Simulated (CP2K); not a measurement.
# Two attempts at C2H2BrN (SMILES N=C=CBr)

Wanted: energy and gradient of C2H2BrN, PM6.

The results are computed with CP2K 2026.2.

1 further run of the same task is left out (it didn't finish).

## Step 1: The molecule

C2H2BrN: 6 atoms, total charge 0, spin state singlet. As SMILES, `N=C=CBr`. Geometry: relaxed at GFN2-xTB.

Bond lengths: N1–C2 1.208 Å, C2–C3 1.298 Å, C3–Br4 1.909 Å, N1–H5 1.011 Å, C3–H6 1.073 Å. Angles: N1–C2–C3 169.9°, C2–C3–Br4 120.5°, C2–N1–H5 123.5°, C2–C3–H6 124.6°, Br4–C3–H6 114.9°.

## Step 2: The input as first written

mol.inp reads:

```
&FORCE_EVAL
    METHOD QS
    &DFT
        &QS
            METHOD PM6
            EPS_DEFAULT 1.0E-10
            &SE
                &COULOMB
                    CUTOFF [angstrom] 50
                    RC_RANGE [angstrom] 0
                &END COULOMB
                &EXCHANGE
                    CUTOFF [angstrom] 50
                    RC_RANGE [angstrom] 0
                &END EXCHANGE
            &END SE
        &END QS
        &POISSON
            PERIODIC NONE
            POISSON_SOLVER ANALYTIC
        &END POISSON
        &SCF
            SCF_GUESS ATOMIC
            EPS_SCF 1.0E-07
            MAX_SCF 40
            &OT
                MINIMIZER DIIS
                PRECONDITIONER FULL_ALL
            &END OT
            &OUTER_SCF
                EPS_SCF 1.0E-07
                MAX_SCF 10
            &END OUTER_SCF
        &END SCF
        &PRINT
            &MOMENTS
                PERIODIC F
                REFERENCE COM
                MAX_MOMENT 1
            &END MOMENTS
            &MO_CUBES
                NLUMO 1
                NHOMO -1
                WRITE_CUBE F
            &END MO_CUBES
            &HIRSHFELD OFF
            &END HIRSHFELD
        &END PRINT
    &END DFT
    &SUBSYS
        &CELL
            ABC 12.4 12.5 13.6
            PERIODIC NONE
        &END CELL
        &COORD
            N      1.131230     0.203890    -1.135780
            C      0.293370     0.154560    -0.266530
            C     -0.438210     0.021290     0.797850
            Br    -1.272360    -1.649010     1.196200
            H      0.928560     0.462340    -2.091540
            H     -0.642600     0.806930     1.499800
        &END COORD
        &TOPOLOGY
            &CENTER_COORDINATES
            &END CENTER_COORDINATES
        &END TOPOLOGY
    &END SUBSYS
    &PRINT
        &FORCES ON
        &END FORCES
    &END PRINT
&END FORCE_EVAL

&GLOBAL
    PROJECT_NAME mol
    RUN_TYPE FREQ
    PRINT_LEVEL MEDIUM
&END GLOBAL
```

Started as:

```
$ OMP_NUM_THREADS=1 cp2k.psmp -i mol.inp -o mol.out
```

What it wrote:

```text
*******************************************************************************
 *   ___                                                                       *
 *  /   \                                                                      *
 * [ABORT]                                                                     *
 *  \___/                   invalid value for enumeration:FREQ                 *
 *    |                                                                        *
 *  O/|                                                                        *
 * /| |                                                                        *
 * / \                                     input/input_enumeration_types.F:215 *
 *******************************************************************************

 ===== Routine Calling Stack =====

            4 val_create_parsing
            3 section_vals_parse
            2 section_vals_parse
            1 read_input
```

Wall time 0.82 s (1 thread of Intel Xeon 6975P-C (Granite Rapids), shared host); peak memory 0.16 GiB.

## Step 3: Reading the log

The input was rejected.

The log says `\___/                   invalid value for enumeration:FREQ`. What is wrong: unknown run type.

## Step 4: Try two

gas.inp reads:

```
&GLOBAL
    PROJECT gas
    RUN_TYPE ENERGY_FORCE
    PRINT_LEVEL MEDIUM
&END GLOBAL

&FORCE_EVAL
    METHOD Quickstep
    &DFT
        CHARGE 0
        MULTIPLICITY 1
        &QS
            METHOD PM6
            EPS_DEFAULT 1.0E-10
            &SE
                &COULOMB
                    CUTOFF [angstrom] 50
                    RC_RANGE [angstrom] 0
                &END COULOMB
                &EXCHANGE
                    CUTOFF [angstrom] 50
                    RC_RANGE [angstrom] 0
                &END EXCHANGE
            &END SE
        &END QS
        &POISSON
            PERIODIC NONE
            POISSON_SOLVER ANALYTIC
        &END POISSON
        &SCF
            SCF_GUESS ATOMIC
            EPS_SCF 1.0E-07
            MAX_SCF 40
            &OT ON
                MINIMIZER DIIS
                PRECONDITIONER FULL_ALL
            &END OT
            &OUTER_SCF
                EPS_SCF 1.0E-07
                MAX_SCF 10
            &END OUTER_SCF
        &END SCF
        &PRINT
            &MOMENTS
                PERIODIC F
                REFERENCE COM
                MAX_MOMENT 1
            &END MOMENTS
            &MO_CUBES
                NLUMO 1
                NHOMO -1
                WRITE_CUBE F
            &END MO_CUBES
            &HIRSHFELD OFF
            &END HIRSHFELD
        &END PRINT
    &END DFT
    &SUBSYS
        &CELL
            ABC [angstrom] 12.4 12.5 13.6
            PERIODIC NONE
        &END CELL
        &COORD
            N      1.131230     0.203890    -1.135780
            C      0.293370     0.154560    -0.266530
            C     -0.438210     0.021290     0.797850
            Br    -1.272360    -1.649010     1.196200
            H      0.928560     0.462340    -2.091540
            H     -0.642600     0.806930     1.499800
        &END COORD
        &TOPOLOGY
            &CENTER_COORDINATES
            &END CENTER_COORDINATES
        &END TOPOLOGY
    &END SUBSYS
    &PRINT
        &FORCES ON
        &END FORCES
    &END PRINT
&END FORCE_EVAL
```

Started as:

```
$ OMP_NUM_THREADS=1 cp2k.psmp gas.inp > gas.out
```

What it wrote:

```text
CP2K| version string:                                       CP2K version 2026.2
[...]
 GLOBAL| Method name                                                        CP2K
[...]
 GLOBAL| Run type                                                   ENERGY_FORCE
[...]
                             - Atoms:                                          6
[...]
                             - Spherical basis functions:                     23
[...]
 Number of electrons:                                                         22
[...]
     1 OT DIIS     0.15E+00    0.0     0.40832475       -21.1299194387 -2.11E+01
[...]
    12 OT DIIS     0.15E+00    0.0     0.00000009       -24.9253340668 -3.16E-12
  *** SCF run converged in    12 steps ***
  Core-core repulsion energy [eV]:                           1106.25052844186848
  Core Hamiltonian energy [eV]:                             -1071.93938709188183
  Two-electron integral energy [eV]:                        -1425.12794879008698
  Electronic energy [eV]:                                   -1784.50336148692509
  Total energy [eV]:                                         -678.25283304505672
  Atomic reference energy [eV]:                               680.20882207912541
  Heat of formation [kcal/mol]:                                45.10618225256434
[...]
 SE_DIPOLE| Moment [Debye]          0.56522837      -1.34341454       1.74051159
 SE_DIPOLE| Derivative [a.u.]       0.00000000       0.00000000       0.00000000
 *** WARNING in qs_scf_post_se.F:140 :: Printing of MO cube files not ***
 *** implemented for Semi-Empirical method.                           ***
 ENERGY| Total FORCE_EVAL ( QS ) energy [hartree]            -24.925334066817406
 FORCES| Atomic forces [hartree/bohr]
 FORCES|   Atom     x               y               z               |f|
 FORCES|      1  1.77099370E-02  4.05255950E-03 -2.89010206E-02   3.41369902E-02
 FORCES|      2 -8.99420210E-03 -3.94091719E-03  1.35129069E-02   1.67040460E-02
 FORCES|      3 -1.75973996E-02 -1.10938061E-02  1.70778362E-02   2.69145592E-02
 FORCES|      4  4.30084984E-03  7.97017022E-03 -1.81655608E-03   9.23692582E-03
 FORCES|      5  6.25692070E-03  5.15928255E-05 -5.23812755E-03   8.16025114E-03
 FORCES|      6 -1.67610589E-03  2.96040077E-03  5.36496110E-03   6.35264601E-03
 FORCES| Sum    -2.49800181E-16  2.22044605E-16 -1.16573418E-15
 FORCES| Total atomic force                                       1.21269951E-15
[...]
```

Wall time 1.1 s (1 thread of Intel Xeon 6975P-C (Granite Rapids), shared host); peak memory 0.19 GiB.

## Step 5: Results

At PM6:

| quantity | value |
| --- | --- |
| total energy | -24.92533 Eh |
| dipole moment | 2.27 D |
| heat of formation at this unrelaxed shape | 45.1 kcal/mol |
| largest force on an atom | 1.755 eV/Å |

**Reading.** The largest force is 1.76 eV/Å: the shape isn't a stationary point for this species at this level.
